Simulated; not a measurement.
**NbCN3: what a guessed cell relaxes into**

The task: take a trial cell of NbCN3 to zero force and stress.

Method: DFT PBE, scalar-relativistic, plane waves, PAW.

1 further run of the same task is left out (set aside as unsound or not needed).

## Step 1: Starting point

Symmetry: P4mm, No. 99, tetragonal system. The conventional cell has a = 3.659 Å, b = 3.659 Å, c = 3.894 Å, α = 90.00°, β = 90.00°, γ = 90.00°. Nb (site symmetry 4mm) has 6 N at 1.66 to 2.24 Å as nearest neighbours. C (site symmetry 4mm) is surrounded by 8 N at 2.37 to 2.62 Å. N (site symmetry 4mm) is surrounded by 2 Nb at 1.66 to 2.24 Å. Around N (site symmetry 2mm) lie 2 Nb at 1.85 Å.

Structure file:

```cif
data_structure
_symmetry_space_group_name_H-M 'P4mm'
_symmetry_Int_Tables_number 99
_cell_length_a 3.6586
_cell_length_b 3.6586
_cell_length_c 3.8939
_cell_angle_alpha 90.000
_cell_angle_beta 90.000
_cell_angle_gamma 90.000
_cell_volume 52.12
loop_
_atom_site_label
_atom_site_type_symbol
_atom_site_symmetry_multiplicity
_atom_site_Wyckoff_symbol
_atom_site_fract_x
_atom_site_fract_y
_atom_site_fract_z
_atom_site_occupancy
Nb1 Nb 1 b 0.50000 0.50000 0.53820 1
C1 C 1 a 0.00000 0.00000 0.00000 1
N1 N 1 b 0.50000 0.50000 0.11300 1
N2 N 2 c 0.50000 0.00000 0.61500 1
```

A structure generator made this guess: species swapped into a database cell of TiPbO3 (P4mm, No. 99), with Nb on the Ti sites, C on the Pb sites and N on the O sites. Lengths come from tabulated atomic sizes and are only a guess.

## Step 2: The guess as it stands, on a coarse mesh

The input, input.yaml:

```yaml
crystal:
  lattice:
    - [3.65862399, 0.0, 0.0]
    - [0.0, 3.65862399, 0.0]
    - [0.0, 0.0, 3.89385609]
  atoms:
    - { symbol: Nb, position: [0.5, 0.5, 0.53820002] }
    - { symbol: C, position: [0.0, 0.0, 0.0] }
    - { symbol: "N", position: [0.5, 0.5, 0.113] }
    - { symbol: "N", position: [0.5, 0.0, 0.61500001] }
    - { symbol: "N", position: [0.0, 0.5, 0.61500001] }
basis:
  ecutwfc: 420
kpoints:
  mp_grid: { grid: [6, 6, 4] }
hamiltonian:
  xc: pbe
scf:
  occupations: { method: gaussian, width: 0.1 }
  lower_state_search: "off"
output:
  forces: true
  stress: true
  eigenvalues: true
```

Launch:

```console
$ dft run input.yaml --threads 1 --pin off --max-ram 2560MiB --backend cpu --events-out ev --progress --plain --runs-dir out
```

Standard output (excerpt; [...] marks lines left out):

```text
[...]
SCF converged after 8 iterations
Free energy (F): -5942.008494 eV
[...]
E sigma→0 (E₀):  -5942.004181 eV
Entropy (-TS):   -0.008627 eV (-1.725 meV/atom)
Fermi energy:    9.583379 eV
[...]
--- Forces (eV/Å), atoms counted from 1 ---
  atom   1  Nb    -0.00000000     0.00000000     6.09220990
  atom   2  C     -0.00000000     0.00000000    -2.52290964
  atom   3  N     -0.00000000     0.00000000    -9.86684351
  atom   4  N     -0.00000000     0.00000000     3.14879229
  atom   5  N      0.00000000     0.00000000     3.14879229
[...]
--- Stress (GPa, compression-positive) ---
       61.022911       0.000000       0.000000
        0.000000      61.022911       0.000000
        0.000000       0.000000      56.869430
  P = ⅓ Tr σ = 59.6384 GPa (596.384 kbar)
--- Band table (eV; the first three rows and the last of 30) ---
  k-point 0: bands = ["-43.8854", "-20.8500", "-20.4387", "-20.4387", "-5.6723", "-4.1849", "-3.5681", "1.7524", "6.3489", "6.3489", "6.3638", "7.4489", "7.4489", "8.6680", "9.6474", "9.7470", "9.7470", "11.4922", "11.5793", "11.8346", "11.8346"]
[...]
```

Wall time 2.8 s (1 thread of Arm Neoverse V2, shared host); peak memory 0.32 GiB.

Read-out: pressure 59.6 GPa, largest force 9.87 eV/Å, gap on this mesh none (metal). A cheap, loose relaxation comes first.

## Step 3: Coarse relaxation

Edit input.yaml of step 2 so:

```diff
@@ -24 +24,6 @@
   eigenvalues: true
+relax:
+  adjacent_minimum: "off"
+  f_tol: 0.04
+  max_steps: 70
+  cell: { stress_tol: 0.4 }
```

Launch:

```console
$ dft run input.yaml --threads 1 --pin off --max-ram 2560MiB --backend cpu --events-out ev --progress --plain --runs-dir out
```

Standard output:

```text
Warning: RAYON_NUM_THREADS=1 ignored (pool sized by the plan → 1); use --threads N
Engine: dft, aarch64-unknown-linux-gnu
Pseudopotentials: kind: paw
Pseudopotential: Nb, paw, valence charge 13, recommended cutoff 420 eV (normal), Nb.paw
Pseudopotential: C, paw, valence charge 4, recommended cutoff 420 eV (normal), C.paw
Pseudopotential: N, paw, valence charge 5, recommended cutoff 420 eV (normal), N.paw
Functional definition: PBE
  parameter kappa = 0.804
  parameter beta = 0.06672455060314922
  exchange = pbe_x(kappa = kappa, mu = beta*pi^2/3)
  correlation = pbe_c(beta = beta)
Crystal: 5 atoms, lattice volume = 52.121 Å³
Basis set: ecut = 420 eV, 1013 PW (Γ), exchange–correlation on 50×50×54 points (8 copies of the dense FFT grid, shifted against one another)
Bands: 21, of which v1, the nominal top of the filled ones, is band 16 counted from 1 (15 counted from 0)
Symmetry: 8 space group operations
Space group: P4mm (ITA 99), of the structure as read, at distance tolerance 3.7e-5 Å
k-points: 30 of 144 (time reversal used)
Non-local potential: Nb, projectors of the file, l = 0: 3, l = 1: 2, l = 2: 2, l = 3: 1
Non-local potential: C, projectors of the file, l = 0: 2, l = 1: 2, l = 2: 1
Non-local potential: N, projectors of the file, l = 0: 2, l = 1: 2, l = 2: 1
PAW form: soft (Blöchl's): semilocal exchange-correlation on the pseudo side does not see the compensation charge
PAW one-centre angular grid: Nb, 590 points (default); XC on 64 Gauss nodes
PAW one-centre angular grid: C, 110 points (default); XC on 64 Gauss nodes
PAW one-centre angular grid: N, 110 points (default); XC on 64 Gauss nodes
Initial density: superposition of atomic densities (neutral atoms: chi_scale 0, normalization atom), corrected by the library's trained network
Initial wavefunctions: pseudopotential atomic-orbital guess
Functional: x = pbe(κ = 0.804, μ = 0.2195149727645171), c = pbe(β = 0.06672455060314922)
SCF iter   1: F=—  HF=-5942.077230 eV  |F-HF|=—  |Δ(HF+E_count)|=         —  Δρ=2.90e-2  dr2=5.10e-1  ethr=1.77e-3  ⟨swp⟩=5.8  Hψ=2930  notcnv=0
preconditioner: auto → Resta (q_TF=auto, 2.515 Å⁻¹)  ε∞=10.8  [insulator: Δε(μ)=0.177 eV  Ē_g=8.063 eV  σ=0.100 eV  W_gap=0.74  n_scr=18 (ndim 8)  ℏωp=25.2 eV  f_vac=0.000  D(μ)=1.27/eV (n_scr^D=6)  ε∞_Penn≈10.8]
SCF iter   2: F=—  HF=-5942.025787 eV  |F-HF|=—  |Δ(HF+E_count)|=   5.14e-2  Δρ=1.43e-2  dr2=1.39e-1  ethr=1.59e-3  ⟨swp⟩=1.0  Hψ=870  notcnv=0
preconditioner: auto → Kerker (q_TF=auto, 2.515 Å⁻¹)  [metal: Δε(μ)=0.105 eV  Ē_g=8.024 eV  σ=0.100 eV  W_gap=0.44  n_scr=18 (ndim 8)  ℏωp=25.2 eV  f_vac=0.000  D(μ)=1.44/eV (n_scr^D=6)]
SCF iter   3: F=—  HF=-5942.008707 eV  |F-HF|=—  |Δ(HF+E_count)|=   1.71e-2  Δρ=1.82e-3  dr2=9.78e-4  ethr=4.33e-4  ⟨swp⟩=1.2  Hψ=628  notcnv=0
SCF iter   4: F=—  HF=-5942.008506 eV  |F-HF|=—  |Δ(HF+E_count)|=   2.01e-4  Δρ=6.42e-4  dr2=4.05e-4  ethr=3.06e-6  ⟨swp⟩=2.0  Hψ=966  notcnv=0
SCF iter   5: F=—  HF=-5942.008475 eV  |F-HF|=—  |Δ(HF+E_count)|=   3.14e-5  Δρ=1.65e-4  dr2=2.33e-5  ethr=1.27e-6  ⟨swp⟩=1.0  Hψ=617  notcnv=0
SCF iter   6: F=—  HF=-5942.008494 eV  |F-HF|=—  |Δ(HF+E_count)|=   1.92e-5  Δρ=6.17e-5  dr2=2.17e-6  ethr=7.29e-8  ⟨swp⟩=2.4  Hψ=963  notcnv=0
SCF iter   7: F=—  HF=-5942.008494 eV  |F-HF|=—  |Δ(HF+E_count)|=   3.19e-7  Δρ=1.17e-5  dr2=1.28e-7  ethr=6.77e-9  ⟨swp⟩=2.3  Hψ=895  notcnv=0
SCF iter   8: F=-5942.008494 eV  HF=-5942.008494 eV  |F-HF|=2.27e-9  |Δ(HF+E_count)|=   3.36e-8  Δρ=3.24e-6  dr2=7.97e-9  ethr=3.13e-10  ⟨swp⟩=6.0  Hψ=2213  notcnv=0
SCF 1 converged in 8 iterations: F = -5942.008494 eV  dr2 = 7.97e-9
relax step   1: F+E_penalty+E_count = -5942.00849415 eV  Δ(F+E_penalty+E_count) = +0.000e0 eV  max|allowed force component| = 9.867e0 eV/Å  Δτ_max = 0.0000 Å  P = +59.638 GPa  Ω = 52.121 Å³  (8 SCF iters, dr2 threshold 1.00e-7 eV, accepted)
Crystal: 5 atoms, lattice volume = 58.544 Å³
Basis set: ecut = 420 eV, 1173 PW (Γ), exchange–correlation on 50×50×54 points (8 copies of the dense FFT grid, shifted against one another)
Initial density: handed on by an earlier stage of this run
Initial wavefunctions: those handed on with the density
SCF iter   1: F=—  HF=-5945.467365 eV  |F-HF|=—  |Δ(HF+E_count)|=         —  Δρ=6.32e-2  dr2=3.98e0  ethr=3.10e-3  ⟨swp⟩=8.4  Hψ=3288  notcnv=0
preconditioner: auto → Kerker (q_TF=auto, 2.467 Å⁻¹)  [metal: Δε(μ)=0.014 eV  Ē_g=7.646 eV  σ=0.100 eV  W_gap=0.08  n_scr=18 (ndim 8)  ℏωp=23.8 eV  f_vac=0.006  D(μ)=3.87/eV (n_scr^D=32)]
SCF iter   2: F=—  HF=-5945.145488 eV  |F-HF|=—  |Δ(HF+E_count)|=   3.22e-1  Δρ=3.45e-2  dr2=1.33e0  ethr=3.10e-3  ⟨swp⟩=2.0  Hψ=960  notcnv=0
SCF iter   3: F=—  HF=-5944.980948 eV  |F-HF|=—  |Δ(HF+E_count)|=   1.65e-1  Δρ=4.37e-3  dr2=1.19e-2  ethr=3.10e-3  ⟨swp⟩=2.0  Hψ=754  notcnv=0
SCF iter   4: F=—  HF=-5944.981685 eV  |F-HF|=—  |Δ(HF+E_count)|=   7.37e-4  Δρ=1.03e-3  dr2=9.03e-4  ethr=3.73e-5  ⟨swp⟩=2.3  Hψ=1040  notcnv=0  defer=6
SCF iter   5: F=—  HF=-5944.981673 eV  |F-HF|=—  |Δ(HF+E_count)|=   1.25e-5  Δρ=3.95e-4  dr2=1.35e-4  ethr=2.82e-6  ⟨swp⟩=2.2  Hψ=873  notcnv=0  defer=6
SCF iter   6: F=—  HF=-5944.981967 eV  |F-HF|=—  |Δ(HF+E_count)|=   2.95e-4  Δρ=1.39e-4  dr2=1.53e-5  ethr=4.21e-7  ⟨swp⟩=2.4  Hψ=921  notcnv=0  defer=6
SCF iter   7: F=—  HF=-5944.981974 eV  |F-HF|=—  |Δ(HF+E_count)|=   6.96e-6  Δρ=3.90e-5  dr2=9.48e-7  ethr=4.79e-8  ⟨swp⟩=2.1  Hψ=890  notcnv=0  defer=6
SCF iter   8: F=-5944.981975 eV  HF=-5944.981975 eV  |F-HF|=2.35e-8  |Δ(HF+E_count)|=   4.93e-7  Δρ=8.18e-6  dr2=4.29e-8  ethr=1.56e-9  ⟨swp⟩=6.0  Hψ=2723  notcnv=0
SCF 2 converged in 8 iterations: F = -5944.981975 eV  dr2 = 4.29e-8
relax step   2: F+E_penalty+E_count = -5944.98197462 eV  Δ(F+E_penalty+E_count) = -2.973e0 eV  max|allowed force component| = 2.964e0 eV/Å  Δτ_max = 0.1944 Å  P = +18.668 GPa  Ω = 58.544 Å³  energy of the carried Pulay correction = -2.187e-2 eV  (8 SCF iters, dr2 threshold 5.00e-7 eV, accepted)
Crystal: 5 atoms, lattice volume = 60.754 Å³
Basis set: ecut = 420 eV, 1205 PW (Γ), exchange–correlation on 50×50×54 points (8 copies of the dense FFT grid, shifted against one another)
iter 1 solved again at ethr=2.63e-3 eV; its pass at ethr=3.10e-3 eV (dr2=8.43e-1 eV) is discarded
SCF iter   1: F=—  HF=-5946.041850 eV  |F-HF|=—  |Δ(HF+E_count)|=         —  Δρ=3.04e-2  dr2=8.16e-1  ethr=2.63e-3  ⟨swp⟩=1.0  Hψ=4103  notcnv=0
preconditioner: auto → LDOS  [metal: Δε(μ)=0.020 eV  Ē_g=7.923 eV  σ=0.100 eV  W_gap=0.11  n_scr=18 (ndim 8)  ℏωp=23.3 eV  f_vac=0.015  D(μ)=4.10/eV (n_scr^D=32)  β→1.0]
SCF iter   2: F=—  HF=-5945.942459 eV  |F-HF|=—  |Δ(HF+E_count)|=   9.94e-2  Δρ=1.49e-2  dr2=1.86e-1  ethr=2.55e-3  ⟨swp⟩=2.3  Hψ=1014  notcnv=0  defer=1
SCF iter   3: F=—  HF=-5945.917617 eV  |F-HF|=—  |Δ(HF+E_count)|=   2.48e-2  Δρ=1.32e-3  dr2=7.55e-4  ethr=5.81e-4  ⟨swp⟩=2.0  Hψ=962  notcnv=0  defer=1
SCF iter   4: F=—  HF=-5945.917658 eV  |F-HF|=—  |Δ(HF+E_count)|=   4.09e-5  Δρ=3.65e-4  dr2=1.04e-4  ethr=2.36e-6  ⟨swp⟩=2.0  Hψ=910  notcnv=0  defer=1
SCF iter   5: F=—  HF=-5945.917963 eV  |F-HF|=—  |Δ(HF+E_count)|=   3.05e-4  Δρ=2.06e-4  dr2=2.39e-5  ethr=3.25e-7  ⟨swp⟩=2.3  Hψ=932  notcnv=0  defer=1
SCF iter   6: F=—  HF=-5945.917960 eV  |F-HF|=—  |Δ(HF+E_count)|=   3.04e-6  Δρ=5.96e-5  dr2=3.24e-6  ethr=7.47e-8  ⟨swp⟩=2.2  Hψ=877  notcnv=0  defer=1
SCF iter   7: F=-5945.917960 eV  HF=-5945.917960 eV  |F-HF|=1.68e-7  |Δ(HF+E_count)|=   1.51e-7  Δρ=1.62e-5  dr2=2.13e-7  ethr=1.56e-9  ⟨swp⟩=5.6  Hψ=2635  notcnv=0
SCF 3 converged in 7 iterations: F = -5945.917960 eV  dr2 = 2.13e-7
relax step   3: F+E_penalty+E_count = -5945.91795950 eV  Δ(F+E_penalty+E_count) = -9.360e-1 eV  max|allowed force component| = 1.888e0 eV/Å  Δτ_max = 0.1914 Å  P = +7.184 GPa  Ω = 60.754 Å³  energy of the carried Pulay correction = -2.882e-2 eV  (7 SCF iters, dr2 threshold 5.00e-7 eV, accepted)
[... from here on, the SCF cycles and remarks between the steps are left out ...]
relax step   4: F+E_penalty+E_count = -5946.36070331 eV  Δ(F+E_penalty+E_count) = -4.427e-1 eV  max|allowed force component| = 1.239e0 eV/Å  Δτ_max = 0.1882 Å  P = +1.023 GPa  Ω = 62.905 Å³  energy of the carried Pulay correction = -3.533e-2 eV  (8 SCF iters, dr2 threshold 5.00e-7 eV, accepted)
relax step   5: F+E_penalty+E_count = -5946.61534341 eV  Δ(F+E_penalty+E_count) = -2.546e-1 eV  max|allowed force component| = 4.377e-1 eV/Å  Δτ_max = 0.1962 Å  P = -1.182 GPa  Ω = 63.104 Å³  energy of the carried Pulay correction = -3.592e-2 eV  (8 SCF iters, dr2 threshold 5.00e-7 eV, accepted)
relax step   6: F+E_penalty+E_count = -5946.64534384 eV  Δ(F+E_penalty+E_count) = -3.000e-2 eV  max|allowed force component| = 4.927e-1 eV/Å  Δτ_max = 0.0924 Å  P = -0.950 GPa  Ω = 63.023 Å³  energy of the carried Pulay correction = -3.568e-2 eV  (7 SCF iters, dr2 threshold 5.00e-7 eV, accepted)
relax step   7: F+E_penalty+E_count = -5946.65291449 eV  Δ(F+E_penalty+E_count) = -7.571e-3 eV  max|allowed force component| = 3.302e-1 eV/Å  Δτ_max = 0.0257 Å  P = +0.696 GPa  Ω = 62.418 Å³  energy of the carried Pulay correction = -3.388e-2 eV  (7 SCF iters, dr2 threshold 5.00e-7 eV, accepted)
relax step   8: F+E_penalty+E_count = -5946.65596065 eV  Δ(F+E_penalty+E_count) = -3.046e-3 eV  max|allowed force component| = 4.966e-2 eV/Å  Δτ_max = 0.0162 Å  P = -0.247 GPa  Ω = 62.605 Å³  energy of the carried Pulay correction = -3.444e-2 eV  (7 SCF iters, dr2 threshold 5.00e-7 eV, accepted)
relax step   9: F+E_penalty+E_count = -5946.65723428 eV  Δ(F+E_penalty+E_count) = -1.274e-3 eV  max|allowed force component| = 5.656e-2 eV/Å  Δτ_max = 0.0057 Å  P = -0.074 GPa  Ω = 62.447 Å³  energy of the carried Pulay correction = -3.397e-2 eV  (5 SCF iters, dr2 threshold 1.54e-7 eV, accepted)
relax step  10: F+E_penalty+E_count = -5946.65972483 eV  Δ(F+E_penalty+E_count) = -2.491e-3 eV  max|allowed force component| = 1.965e-2 eV/Å  Δτ_max = 0.0218 Å  P = -0.117 GPa  Ω = 62.012 Å³  energy of the carried Pulay correction = -3.266e-2 eV  (7 SCF iters, dr2 threshold 2.00e-7 eV, accepted)
relax step  11: F+E_penalty+E_count = -5946.73757713 eV  Δ(F+E_penalty+E_count) = -7.785e-2 eV  max|allowed force component| = 1.605e-2 eV/Å  Δτ_max = 0.0000 Å  P = +1.440 GPa  Ω = 62.012 Å³  stress off target by 1.99e0 GPa  SCF on the basis re-selected at this cell (its energy is not comparable with the rows above)  (8 SCF iters)
relax step  12: F+E_penalty+E_count = -5946.73231739 eV  Δ(F+E_penalty+E_count) = +5.260e-3 eV  max|allowed force component| = 2.065e-1 eV/Å  Δτ_max = 0.0471 Å  P = -1.210 GPa  Ω = 64.364 Å³  energy of the carried Pulay correction = -7.826e-3 eV  (8 SCF iters, dr2 threshold 5.00e-7 eV, accepted)
relax step  13: F+E_penalty+E_count = -5946.73962611 eV  Δ(F+E_penalty+E_count) = -7.309e-3 eV  max|allowed force component| = 1.166e-2 eV/Å  Δτ_max = 0.0170 Å  P = +0.092 GPa  Ω = 63.511 Å³  energy of the carried Pulay correction = -4.711e-3 eV  (7 SCF iters, dr2 threshold 5.00e-7 eV, accepted)
iter 1 solved again at ethr=4.66e-8 eV; its pass at ethr=3.10e-3 eV (dr2=1.49e-5 eV) is discarded
SCF iter   1: F=—  HF=-5946.744451 eV  |F-HF|=—  |Δ(HF+E_count)|=         —  Δρ=1.43e-4  dr2=2.18e-6  ethr=4.66e-8  ⟨swp⟩=3.5  Hψ=4784  notcnv=0
preconditioner: auto → LDOS  [metal: Δε(μ)=0.044 eV  Ē_g=8.387 eV  σ=0.100 eV  W_gap=0.24  n_scr=18 (ndim 8)  ℏωp=22.8 eV  f_vac=0.072  D(μ)=5.06/eV (n_scr^D=64)  β→1.0]
SCF iter   2: F=—  HF=-5946.744483 eV  |F-HF|=—  |Δ(HF+E_count)|=   3.20e-5  Δρ=3.62e-5  dr2=6.66e-7  ethr=6.82e-9  ⟨swp⟩=2.0  Hψ=1023  notcnv=0
SCF iter   3: F=—  HF=-5946.744483 eV  |F-HF|=—  |Δ(HF+E_count)|=   1.16e-7  Δρ=1.08e-5  dr2=9.94e-8  ethr=2.08e-9  ⟨swp⟩=2.0  Hψ=992  notcnv=0
SCF iter   4: F=—  HF=-5946.744483 eV  |F-HF|=—  |Δ(HF+E_count)|=   1.28e-8  Δρ=6.15e-6  dr2=2.72e-8  ethr=3.11e-10  ⟨swp⟩=2.0  Hψ=998  notcnv=0
SCF iter   5: F=—  HF=-5946.744483 eV  |F-HF|=—  |Δ(HF+E_count)|=   3.23e-9  Δρ=2.75e-6  dr2=5.27e-9  ethr=8.50e-11  ⟨swp⟩=1.9  Hψ=664  notcnv=0
SCF iter   6: F=-5946.744483 eV  HF=-5946.744483 eV  |F-HF|=9.06e-10  |Δ(HF+E_count)|=  6.57e-10  Δρ=1.09e-6  dr2=1.06e-9  ethr=1.00e-11  ⟨swp⟩=4.1  Hψ=2061  notcnv=0
SCF 14 converged in 6 iterations: F = -5946.744483 eV  dr2 = 1.06e-9
relax step  14: F+E_penalty+E_count = -5946.74448304 eV  Δ(F+E_penalty+E_count) = -4.857e-3 eV  max|allowed force component| = 1.110e-2 eV/Å  Δτ_max = 0.0000 Å  P = +0.107 GPa  Ω = 63.511 Å³  stress off target by 2.11e-1 GPa  SCF on the basis re-selected at this cell (its energy is not comparable with the rows above)  (6 SCF iters)
basis re-selected at this cell: Δ(F+E_penalty+E_count) = -4.857e-3 eV, ΔP = +0.015 GPa vs the last step (what re-selecting the basis moved, of the pressure what is left beyond the Pulay correction that the steps carried, after the strain that the cell walked since its last selection, with what the two solves' SCF thresholds leave and, on support functions, any second-order correction that the steps lacked; it is no measure of the basis error at this ecutwfc). This SCF's stress stands 2.11e-1 GPa from its target on what of the cell is left free (relax.cell.stress_tol is 4.00e-1 GPa) and its largest allowed force component is 1.11e-2 eV/Å (relax.f_tol is 4.00e-2 eV/Å): within both
SCF converged after 6 iterations
Free energy (F): -5946.744483 eV
Harris-Foulkes:  -5946.744483 eV  (|F-HF|=9.06e-10)
Internal energy: -5946.719169 eV  (E = F + TS)
E sigma→0 (E₀):  -5946.731826 eV
Entropy (-TS):   -0.025314 eV (-5.063 meV/atom)
Fermi energy:    7.005723 eV
--- Per-component energies (eV) ---
  E_band       = -209.055726
  E_kinetic    = 847.426441
  E_local      = -2045.567039  (includes V_loc(G=0)·N_el)
  E_nonlocal   = 284.672610
  E_hartree    = 680.319546
  E_xc         = -396.379890
  E_vxc        = -491.380331  (∫ρ·V_xc dr)
  E_paw        = -3548.782321  (= ΣΔE_a)
  E_vpaw       = -164.847076  (= ΣTr[D̂ρ^β])
  E_aug_tail   = 0.000267  (compensation charges beyond the density's cutoff)
  E_ewald      = -1768.408781
  E_smearing   = -0.025314  (= −TS)
  E_closure    = -0.000000  (closes the sum)
  Σ components = -5946.744483   (vs F -5946.744483, Δ=0.00e0)
--- Forces (eV/Å), atoms counted from 1 ---
  atom   1  Nb    -0.00000000    -0.00000000    -0.01110783
  atom   2  C     -0.00000000    -0.00000000     0.01087298
  atom   3  N      0.00000000     0.00000000     0.00354000
  atom   4  N     -0.00000000    -0.00000000    -0.00166508
  atom   5  N      0.00000000     0.00000000    -0.00166508
  max |Σ_I F_I| component: 2.50e-5 eV/Å
--- Stress (GPa, compression-positive) ---
        0.210867      -0.000000       0.000000
       -0.000000       0.210867      -0.000000
        0.000000      -0.000000      -0.100126
  P = ⅓ Tr σ = 0.1072 GPa (1.072 kbar)
--- Band table (eV; the first three rows and the last of 30) ---
  k-point 0: bands = ["-47.5090", "-23.7503", "-23.7503", "-23.6837", "-8.8094", "-6.3535", "-5.4034", "0.9927", "1.2522", "1.2522", "3.8516", "5.0862", "5.0862", "5.5753", "6.4301", "6.4301", "6.9449", "8.2603", "8.5740", "12.0701", "12.0701"]
  k-point 1: bands = ["-47.5086", "-23.7488", "-23.7488", "-23.7082", "-8.7249", "-6.3406", "-5.0135", "0.9430", "1.2071", "1.2071", "3.0980", "4.5827", "4.5827", "5.4317", "5.6600", "7.0435", "7.0435", "8.2825", "8.8803", "12.4075", "12.4075"]
  k-point 2: bands = ["-47.5082", "-23.7473", "-23.7473", "-23.7326", "-8.6455", "-6.3274", "-4.5236", "0.8501", "1.1592", "1.1592", "2.2174", "4.2811", "4.2811", "4.9081", "5.2950", "7.4407", "7.4407", "8.3049", "8.9998", "12.7933", "12.7933"]
  k-point 29: bands = ["-47.5023", "-23.8548", "-23.8548", "-23.7162", "-6.2671", "-6.2671", "-4.4011", "-4.2849", "2.3845", "2.8418", "3.4600", "3.4600", "3.5577", "5.3680", "6.8791", "7.4756", "7.4756", "8.6504", "9.4200", "9.4200", "11.8377"]
--- Relaxed structure (12 steps of the walk, 12 accepted, 2 SCFs on fresh bases) ---
  F+E_penalty+E_count = -5946.74448304 eV   max|allowed force component| = 1.110e-2 eV/Å   (the final SCF, on the basis selected at the relaxed cell)
  cell:  # Å, volume = 63.5106 Å³
    - [3.895617454967166, 1.5090713231859712e-33, 4.904481800354406e-33]
    - [1.5090713231859712e-33, 3.895617454967166, 0.0]
    - [5.219816624720751e-33, 0.0, 4.184983533939458]
  atoms:
    - { symbol: Nb, position: [0.49999999999999994, 0.49999999999999994, 0.5671706308375145] }
    - { symbol: C, position: [-5.53255097294375e-33, 1.6472184286297693e-83, -0.22823816357452628] }
    - { symbol: N, position: [0.49999999999999994, 0.49999999999999994, 0.1236920948097474] }
    - { symbol: N, position: [0.49999999999999994, 3.681585229009612e-67, 0.7092877389636324] }
    - { symbol: N, position: [-4.900861042636186e-33, 0.49999999999999994, 0.7092877389636324] }
```

It took 54 s on 1 thread of Arm Neoverse V2, shared host; peak memory 0.36 GiB.

Step by step:

```csv
step,energy from step 1 (eV/cell),largest force component (eV/Å),pressure (GPa),volume (Å³)
1,0.0000,9.8669,59.64,52.12
2,-2.9735,2.9644,18.67,58.54
3,-3.9095,1.8880,7.18,60.75
4,-4.3522,1.2393,1.02,62.91
5,-4.6068,0.4377,-1.18,63.10
6,-4.6368,0.4927,-0.95,63.02
7,-4.6444,0.3302,0.70,62.42
8,-4.6475,0.0497,-0.25,62.61
9,-4.6487,0.0566,-0.07,62.45
10,-4.6512,0.0197,-0.12,62.01
11,-4.7291,0.0161,1.44,62.01
12,-4.7238,0.2065,-1.21,64.36
13,-4.7311,0.0117,0.09,63.51
14,-4.7360,0.0111,0.11,63.51
```

Step 1 is the start. Steps 11, 14 each repeat the geometry before them on a plane-wave basis chosen anew, so the energy can jump there without any move. The walk judges its steps with a correction for the finite basis (Pulay term) that this column leaves out, so accepted steps can climb here and lower ones be refused.

|  | before | after | change |
| --- | --- | --- | --- |
| a (Å) | 3.659 | 3.896 | +6.5 % |
| b (Å) | 3.659 | 3.896 | +6.5 % |
| c (Å) | 3.894 | 4.185 | +7.5 % |
| volume (Å³/atom) | 10.42 | 12.70 | +21.9 % |
| shortest distance (Å) | 1.656 | 1.856 | +12.1 % |
| space group (0.01 Å) | P4mm | P4mm | same |

The run keeps the 8 symmetry operations of the start, so it could not have lowered the symmetry.

[end of part 1 of 2]
